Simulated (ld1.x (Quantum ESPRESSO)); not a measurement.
# Curium: generating and testing a PAW potential

Task: generate the file, and judge it by its errors in other configurations, its logarithmic derivatives, its ghosts and its cutoff.

Program: ld1.x (Quantum ESPRESSO) 7.5. Reference atom: PBEsol, scalar-relativistic, spherical and spin-unpolarised. All values are calculated.

**1. Settings**

The settings as typed:

- element: curium (Cm, Z = 96)
- type: PAW
- frozen core: [Xe] 4f14 5d10
- valence charge: 18
- reference configuration: 5f7 6s2 6p6 6d1 7s2 7p0
- partial waves: 6s (bound): rcut 2.00, rcutus 2.35 bohr; 7s (bound): rcut 2.00, rcutus 2.35 bohr; 6p (bound): rcut 2.20, rcutus 2.80 bohr; 7p (bound, empty): rcut 2.20, rcutus 2.80 bohr; 6d (bound): rcut 3.65, rcutus 4.10 bohr; 6d channel at 1.95 Ry: rcut 3.65, rcutus 4.10 bohr; 5f (bound): rcut 1.05, rcutus 1.15 bohr; 5f channel at 1.05 Ry: rcut 1.05, rcutus 1.15 bohr
- local potential: all-electron potential smoothed inside 2.70 bohr (lloc = -1)
- core correction: Bessel-smoothed model core inside 0.70 bohr
- augmentation charge: PSQ, inside the norm-conserving radii

The outer shells as boxes (Hund's rule for the drawing; the calculation is spin-unpolarised):

```
[Xe] core
4f [↑↓][↑↓][↑↓][↑↓][↑↓][↑↓][↑↓]
5d [↑↓][↑↓][↑↓][↑↓][↑↓]
5f [↑ ][↑ ][↑ ][↑ ][↑ ][↑ ][↑ ]
6s [↑↓]
6p [↑↓][↑↓][↑↓]
6d [↑ ][  ][  ][  ][  ]
7s [↑↓]
7p [  ][  ][  ]
```

The nodes and maxima of the atom's own shells, from an earlier all-electron run, set the scale for the radii.

All-electron outer shells of the reference configuration (PBEsol, scalar-relativistic, ld1.x):

| shell | level (eV) | outermost node (bohr) | outermost maximum (bohr) |
| --- | --- | --- | --- |
| 5p | -247.39 | 0.38 | 0.65 |
| 5d | -120.98 | 0.40 | 0.73 |
| 6s | -56.11 | 0.72 | 1.23 |
| 6p | -25.98 | 0.82 | 1.49 |
| 5f | -6.81 | 0.40 | 0.91 |
| 7s | -4.56 | 1.60 | 3.23 |
| 6d | -2.03 | 0.98 | 2.25 |
| 7p | -1.08 | 2.06 | 4.76 |

**2. Generating the potential**

Input file Cm.in:

```
 &input
   title='Cm', zed=96., rel=1, dft='PBESOL', iswitch=3,
   config='[Rn] 5f7 6d1 7s2 7p0',
   nld=4, rlderiv=4.45, eminld=-6.0, emaxld=5.0, deld=0.02
 /
 &inputp
   pseudotype=3, lpaw=.true., tm=.true., lloc=-1, rcloc=2.70,
   nlcc=.true., new_core_ps=.true., rcore=0.70,
   which_augfun='PSQ', rmatch_augfun_nc=.true.,
   file_pseudopw='Cm.UPF', file_wfcaegen='ae.wfc', file_wfcncgen='nc.wfc', file_beta='beta', file_chi='chi', file_wfcusgen='us.wfc'
 /
8
6S  1  0   2.00   0.00  2.00  2.35  0.0
7S  2  0   2.00   0.00  2.00  2.35  0.0
6P  2  1   6.00   0.00  2.20  2.80  0.0
7P  3  1   0.00   0.00  2.20  2.80  0.0
6D  3  2   1.00   0.00  3.65  4.10  0.0
6D  3  2   0.00   1.95  3.65  4.10  0.0
5F  4  3   7.00   0.00  1.05  1.15  0.0
5F  4  3   0.00   1.05  1.05  1.15  0.0
 &test
   configts(1)='5f7 6s2 6p6 6d1 7s2 7p0'
 /
```

The run is started by

```bash
$ ld1.x < Cm.in > Cm.out
```

Output in Cm.out (without the banner and most projector matrices):

```text
     Program LD1 v.7.5
     --------------------------- All-electron run ----------------------------

     Cm
     scalar relativistic calculation

     atomic number is 96.00
     dft =PBESOL   lsd =0 sic =0 latt =0  beta=0.20 tr2=1.0E-14
     Exchange-correlation= PBESOL
                           (   1   4  10   8   0   0   0)
     mesh =1295 r(mesh) = 100.54967 a.u. xmin = -7.00 dx = 0.01250
     1 Ry =  13.60569312 eV, c = 137.03599908

     n l     nl                  e(Ry)          e(Ha)          e(eV)
     1 0     1S 1( 2.00)     -9477.2735     -4738.6367   -128944.8743
     2 0     2S 1( 2.00)     -1801.6485      -900.8243    -24512.6771
     2 1     2P 1( 6.00)     -1471.5662      -735.7831    -20021.6783
     3 0     3S 1( 2.00)      -461.2860      -230.6430     -6276.1163
     3 1     3P 1( 6.00)      -370.6799      -185.3400     -5043.3570
     4 0     4S 1( 2.00)      -120.6383       -60.3191     -1641.3671
     4 1     4P 1( 6.00)       -91.1219       -45.5609     -1239.7766
     3 2     3D 1(10.00)      -297.6496      -148.8248     -4049.7289
     5 0     5S 1( 2.00)       -27.5107       -13.7554      -374.3027
     5 1     5P 1( 6.00)       -18.1828        -9.0914      -247.3902
     4 2     4D 1(10.00)       -63.3572       -31.6786      -862.0183
     6 0     6S 1( 2.00)        -4.1240        -2.0620       -56.1099
     5 2     5D 1(10.00)        -8.8917        -4.4459      -120.9781
     4 3     4F 1(14.00)       -34.5700       -17.2850      -470.3491
     6 1     6P 1( 6.00)        -1.9092        -0.9546       -25.9759
     5 3     5F 1( 7.00)        -0.5004        -0.2502        -6.8079
     6 2     6D 1( 1.00)        -0.1493        -0.0747        -2.0316
     7 0     7S 1( 2.00)        -0.3350        -0.1675        -4.5577
     7 1     7P 1( 0.00)        -0.0795        -0.0398        -1.0823

     final scf error:  4.9E-15 reached in  29 iterations

     Etot =  -62436.475993 Ry,  -31218.237997 Ha, -849491.532048 eV

     Ekin =   75004.784874 Ry,   37502.392437 Ha, 1020492.085748 eV
     Encl = -159498.753441 Ry,  -79749.376721 Ha,-2170091.092825 eV
     Eh   =   23062.797277 Ry,   11531.398639 Ha,  313785.342313 eV
     Exc  =   -1005.304703 Ry,    -502.652352 Ha,  -13677.867284 eV

     normalization and overlap integrals

     s(1S/1S) =  1.000000  <r> =   0.0128  <r2> =    0.0002  r(max) =   0.0075
     s(2S/2S) =  1.000000  <r> =   0.0536  <r2> =    0.0034  r(max) =   0.0450
     s(2P/2P) =  1.000000  <r> =   0.0507  <r2> =    0.0031  r(max) =   0.0392
     s(3S/3S) =  1.000000  <r> =   0.1386  <r2> =    0.0220  r(max) =   0.1285
     s(3P/3P) =  1.000000  <r> =   0.1439  <r2> =    0.0241  r(max) =   0.1318
     s(4S/4S) =  1.000000  <r> =   0.2987  <r2> =    0.1006  r(max) =   0.2860
     s(4P/4P) =  1.000000  <r> =   0.3239  <r2> =    0.1190  r(max) =   0.3082
     s(3D/3D) =  1.000000  <r> =   0.1312  <r2> =    0.0201  r(max) =   0.1079
     s(5S/5S) =  1.000000  <r> =   0.6126  <r2> =    0.4194  r(max) =   0.5831
     s(5P/5P) =  1.000000  <r> =   0.6923  <r2> =    0.5377  r(max) =   0.6526
     s(4D/4D) =  1.000000  <r> =   0.3352  <r2> =    0.1291  r(max) =   0.3082
     s(6S/6S) =  1.000000  <r> =   1.3429  <r2> =    2.0150  r(max) =   1.2345
     s(5D/5D) =  1.000000  <r> =   0.8044  <r2> =    0.7346  r(max) =   0.7303
     s(4F/4F) =  1.000000  <r> =   0.3275  <r2> =    0.1250  r(max) =   0.2653
     s(6P/6P) =  1.000000  <r> =   1.6820  <r2> =    3.1907  r(max) =   1.4891
     s(5F/5F) =  1.000000  <r> =   1.2311  <r2> =    1.8773  r(max) =   0.9145
     s(6D/6D) =  1.000000  <r> =   3.1857  <r2> =   12.4097  r(max) =   2.2494
     s(7S/7S) =  1.000000  <r> =   3.8077  <r2> =   16.4312  r(max) =   3.2322
     s(7P/7P) =  1.000000  <r> =   5.9176  <r2> =   40.5997  r(max) =   4.7619

     ------------------------ End of All-electron run ------------------------

     --------------------- Generating PAW atomic setup --------------------

      Generating local potential from pseudized AE potential:
      Matching radius rcloc =   2.7000

      Local pseudo, rcloc= 2.680 Estimated cut-off energy=     3.49 Ry

      Computing core charge for nlcc:

       r > 0.70 : true rho core
      Core charge pseudized with two Bessel functions
      Integrated core pseudo-charge :  27.98
      Wfc-us  6S rcutus= 2.365  Estimated cut-off energy=    10.24 Ry
      Wfc-us  7S rcutus= 2.365  Estimated cut-off energy=    20.70 Ry
      Wfc-us  6P rcutus= 2.817  Estimated cut-off energy=    10.95 Ry
      Wfc-us  7P rcutus= 2.817  Estimated cut-off energy=    20.34 Ry
      Wfc-us  6D rcutus= 4.099  Estimated cut-off energy=     6.93 Ry
      Wfc-us  6D rcutus= 4.099  Estimated cut-off energy=     7.97 Ry
      Wfc-us  5F rcutus= 1.145  Estimated cut-off energy=   118.38 Ry
      Wfc-us  5F rcutus= 1.145  Estimated cut-off energy=   123.25 Ry

     Required augmentation: PSQ   radius:    4.100000
      Problem with multipole  5  2:  5  2 l3=  2     -0.0000191
      Problem with multipole  5  2:  5  2 l3=  4     -0.0002494
      Problem with multipole  6  2:  6  2 l3=  4     -0.0000131

     Q pseudized with Bessel functions
     Expected ecutrho=     547.9297 due to l1=  2   l2=  3

     Estimated PAW energy =-1166.447989 Ryd

     The PAW screened D coefficients
     1.52635     1.96068     0.00000     0.00000     0.00000     0.00000
     0.00000     0.00000
     1.96068     1.01198     0.00000     0.00000     0.00000     0.00000
     0.00000     0.00000
     0.00000     0.00000    -0.55832     0.39093     0.00000     0.00000
     0.00000     0.00000
     0.00000     0.00000     0.39093     0.10673     0.00000     0.00000
     0.00000     0.00000
     0.00000     0.00000     0.00000     0.00000    -0.09511     0.04229
     0.00000     0.00000
     0.00000     0.00000     0.00000     0.00000     0.04229     0.27222
     0.00000     0.00000
     0.00000     0.00000     0.00000     0.00000     0.00000     0.00000
    -9.06554    -6.04922
     0.00000     0.00000     0.00000     0.00000     0.00000     0.00000
    -6.04922    -4.16637

     The PAW descreened D coefficients (US)
    -1.28791    -4.12662     0.00000     0.00000     0.00000     0.00000
     0.00000     0.00000
    -4.12662    -1.71755     0.00000     0.00000     0.00000     0.00000
     0.00000     0.00000
     0.00000     0.00000     0.45561    -0.38588     0.00000     0.00000
     0.00000     0.00000
     0.00000     0.00000    -0.38588    -2.36639     0.00000     0.00000
     0.00000     0.00000
     0.00000     0.00000     0.00000     0.00000     7.77758     1.12093
     0.00000     0.00000
     0.00000     0.00000     0.00000     0.00000     1.12093     1.28835
     0.00000     0.00000
     0.00000     0.00000     0.00000     0.00000     0.00000     0.00000
    -8.20302    -5.47539
     0.00000     0.00000     0.00000     0.00000     0.00000     0.00000
    -5.47539    -3.66509

     ------------------- End of pseudopotential generation -------------------

     [... the all-electron block is printed once more ...]


     Computing logarithmic derivative in   4.44563
     Computing logarithmic derivative in   4.44563
     Computing the partial wave expansion
     R is outside the sphere for l=    0 j= 0.00
     R is outside the sphere for l=    0 j= 0.00
     R is outside the sphere for l=    1 j= 0.00
     R is outside the sphere for l=    1 j= 0.00
     R is outside the sphere for l=    2 j= 0.00
     R is outside the sphere for l=    2 j= 0.00
     R is outside the sphere for l=    3 j= 0.00
     R is outside the sphere for l=    3 j= 0.00

     ---------------------- Testing the pseudopotential ----------------------

     Cm
     scalar relativistic calculation

     atomic number is 96.00   valence charge is 18.00
     dft = SLA  PW   PSX  PSC   lsd =0 sic =0 latt =0  beta=0.20 tr2=1.0E-14
     mesh =1295 r(mesh) = 100.54967 xmin = -7.00 dx = 0.01250

     n l     nl             e AE (Ry)        e PS (Ry)    De AE-PS (Ry)
     4 3     5F   1( 7.00)       -0.50037       -0.50064        0.00026
     1 0     6S   1( 2.00)       -4.12400       -4.12415        0.00015
     2 1     6P   1( 6.00)       -1.90919       -1.90931        0.00012
     3 2     6D   1( 1.00)       -0.14932       -0.14915       -0.00017
     2 0     7S   1( 2.00)       -0.33498       -0.33500        0.00002
     3 1     7P   1( 0.00)       -0.07955       -0.07956        0.00001

     eps = 1.0E-14  iter = 21

     Etot =  -62436.475993 Ry,  -31218.237997 Ha, -849491.532048 eV
     Etotps = -1166.447988 Ry,    -583.223994 Ha,  -15870.333363 eV

     Ekin =     392.204544 Ry,     196.102272 Ha,    5336.214671 eV
     Encl =    -727.066422 Ry,    -363.533211 Ha,   -9892.242618 eV
     Ehrt =     173.717062 Ry,      86.858531 Ha,    2363.541039 eV
     Ecxc =   -1005.303172 Ry,    -502.651586 Ha,  -13677.846455 eV
     (Ecc =     -87.680091 Ry,     -43.840045 Ha,   -1192.948411 eV)

     ---------------------- End of pseudopotential test ----------------------
```

It took 2.2 s on 1 thread of Neoverse-V1, shared host. (Generation and the later configuration tests together.)

Partial waves on a coarse radial grid (AE all-electron, PS pseudo):

```
r (bohr)    7s AE    7s PS    7p AE    7p PS
   0.205   0.1099   0.3091   0.0566   0.0380
   0.410  -0.1287   0.5534  -0.0452   0.1396
   0.615  -0.0996   0.6864  -0.1025   0.2721
   0.820   0.1472   0.6917   0.0126   0.3939
   1.025   0.2722   0.5846   0.1285   0.4681
   1.230   0.2430   0.4031   0.1829   0.4742
   1.435   0.1235   0.1932   0.1793   0.4132
   1.640  -0.0282  -0.0066   0.1371   0.3039
   1.845  -0.1767  -0.1745   0.0743   0.1743
   2.050  -0.3048  -0.3060   0.0031   0.0501
   2.255  -0.4068  -0.4069  -0.0686  -0.0535
   2.460  -0.4825  -0.4825  -0.1364  -0.1341
   2.665  -0.5348  -0.5348  -0.1981  -0.1981
   2.870  -0.5673  -0.5673  -0.2527  -0.2527
   3.075  -0.5836  -0.5836  -0.3001  -0.3001
   3.280  -0.5870  -0.5870  -0.3403  -0.3403
   3.485  -0.5802  -0.5802  -0.3736  -0.3736
   3.690  -0.5656  -0.5656  -0.4004  -0.4004
   3.895  -0.5451  -0.5451  -0.4214  -0.4214
   4.100  -0.5204  -0.5204  -0.4369  -0.4369
   4.305  -0.4927  -0.4927  -0.4474  -0.4474
   4.510  -0.4633  -0.4633  -0.4536  -0.4536
   4.715  -0.4330  -0.4330  -0.4558  -0.4558
   4.920  -0.4025  -0.4025  -0.4548  -0.4548
   5.125  -0.3724  -0.3724  -0.4509  -0.4509
   5.330  -0.3431  -0.3431  -0.4446  -0.4446
```

**3. Testing the new file in other configurations**

Input file Cm.test.in:

```
 &input
   title='Cm', zed=96., rel=1, dft='PBESOL', iswitch=2,
   config='[Rn] 5f7 6d1 7s2 7p0'
 /
 &test
   file_pseudo='Cm.UPF', nconf=8,
   configts(1)='5f7 6s2 6p6 6d1 7s2 7p0',
   configts(2)='5f7 6s2 6p6 6d1 7s1 7p0',
   configts(3)='5f7 6s2 6p6 6d1 7s0 7p0',
   configts(4)='5f7 6s2 6p6 6d0 7s0 7p0',
   configts(5)='5f6 6s2 6p6 6d2 7s2 7p0',
   configts(6)='5f7 6s2 6p6 6d1.5 7s1.5 7p0',
   configts(7)='5f7 6s2 6p6 6d0 7s2 7p0',
   configts(8)='5f7 6s2 6p6 6d1 7s1 7p1'
 /
```

The run is started by

```bash
$ ld1.x < Cm.test.in > Cm.test.out
```

Cm.test.out, the pseudopotential blocks:

```text
     ---------------------- Testing the pseudopotential ----------------------

     Cm
     scalar relativistic calculation

     atomic number is 96.00   valence charge is 18.00
     dft =SLA  PW   PSX  PSC   lsd =0 sic =0 latt =0  beta=0.20 tr2=1.0E-14
     mesh =1295 r(mesh) = 100.54967 xmin = -7.00 dx = 0.01250

     n l     nl             e AE (Ry)        e PS (Ry)    De AE-PS (Ry)
     4 3     5F   1( 7.00)       -0.50037       -0.50064        0.00026
     1 0     6S   1( 2.00)       -4.12400       -4.12415        0.00015
     2 1     6P   1( 6.00)       -1.90919       -1.90931        0.00012
     3 2     6D   1( 1.00)       -0.14932       -0.14915       -0.00017
     2 0     7S   1( 2.00)       -0.33498       -0.33500        0.00002
     3 1     7P   1( 0.00)       -0.07955       -0.07956        0.00001

     eps = 3.9E-15  iter = 37

     Etot =  -62436.475993 Ry,  -31218.237997 Ha, -849491.532047 eV
     Etotps = -1166.447988 Ry,    -583.223994 Ha,  -15870.333369 eV

     Ekin =     392.204544 Ry,     196.102272 Ha,    5336.214671 eV
     Encl =    -727.066423 Ry,    -363.533212 Ha,   -9892.242634 eV
     Ehrt =     173.717063 Ry,      86.858532 Ha,    2363.541051 eV
     Ecxc =   -1005.303172 Ry,    -502.651586 Ha,  -13677.846457 eV
     (Ecc =     -87.680091 Ry,     -43.840045 Ha,   -1192.948411 eV)

     ---------------------- End of pseudopotential test ----------------------
```

7 tests gave no usable energy difference (5f7 6s2 6p6 6d1 7s1 7p0; 5f7 6s2 6p6 6d1 7s0 7p0; 5f7 6s2 6p6 6d0 7s0 7p0; 5f6 6s2 6p6 6d2 7s2 7p0; others); the test run stopped with "negative rho".

**4. Scattering by logarithmic derivatives**

Taken from the files of the generation run. The phase is arctan(r·u′/u) with u = r·R, unwrapped, with energies in Ry. A pole is an energy at which the radial function vanishes at the test radius. The pseudo phase is shifted by a multiple of π to meet the all-electron one at the reference energy. Levels narrower than the energy grid can be missing from the poles. Left out: p, where the overlap operator is not positive , so their phases aren't trusted. The last column is the largest difference on the grid between −1 and +1 Ry.

```tsv
channel	radius (bohr)	reference (Ry)	poles AE	poles PS	window around the reference with phases within 0.05 rad (Ry)	largest difference near zero (rad)
s	4.45	-0.33	-4.13, 0.08, 3.00	-4.13, 0.08, 3.02	below 4.8	0.000
d	4.45	-0.15	0.02, 2.20	0.02, 2.19	below 0.9	0.028
f	4.45	-0.50	-0.49, 1.57, 4.28	-0.49, 1.57, 4.30	the whole range	0.000
```

Phases (rad) along the scan:

```
E (Ry)    d AE    d PS    f AE    f PS
 -6.00   1.478   1.478   1.481   1.481
 -5.48   1.474   1.474   1.477   1.477
 -4.96   1.469   1.469   1.472   1.472
 -4.44   1.463   1.463   1.467   1.467
 -3.92   1.456   1.456   1.461   1.461
 -3.40   1.447   1.447   1.454   1.454
 -2.88   1.436   1.436   1.444   1.444
 -2.36   1.422   1.421   1.432   1.432
 -1.84   1.401   1.400   1.417   1.417
 -1.32   1.367   1.366   1.394   1.394
 -0.80   1.294   1.293   1.355   1.355
 -0.28   0.660   0.658  -1.840  -1.840
  0.24  -1.749  -1.752  -2.046  -2.046
  0.76  -2.342  -2.371  -3.750  -3.750
  1.28  -4.368  -4.374  -4.606  -4.606
  1.80  -4.635  -4.636  -4.774  -4.774
  2.32  -4.731  -4.732  -4.968  -4.967
  2.84  -4.813  -4.818  -6.865  -6.844
  3.36  -4.971  -5.018  -7.692  -7.690
  3.88  -6.540  -7.203  -7.807  -7.805
  4.40  -7.646  -7.713  -7.867  -7.864
  4.92  -7.771  -7.805  -7.923  -7.918
```

**5. Cutoff and ghost test in a Bessel basis**

This step uses the generator's waves and projectors in a separate script. Basis: spherical Bessel functions vanishing at 20 bohr, q² up to the cutoff; potential fixed at the reference.

No cutoffs are read. The overlap operator is not positive in p (lowest eigenvalue -1.732), so the test is not defined there. The ghost test is not conclusive.

**6. Outcome**

| quantity | value |
| --- | --- |
| cutoffs | not determined |
| bound ghosts | not determined |
| configuration tests | no usable energy difference |
| largest phase difference near zero energy, channels read | 0.028 rad |
| lowest eigenvalue of the overlap (Bessel basis) | -1.732 (p) |
| density cutoff estimated by the generator | 548 Ry |

**Reading.** The overlap operator is not positive definite in p, so a plane-wave run would break down once the basis is large enough. The test run broke off, so later configurations gave nothing; no test gave an energy difference. No cutoffs are read. Ghosts could not be judged. 
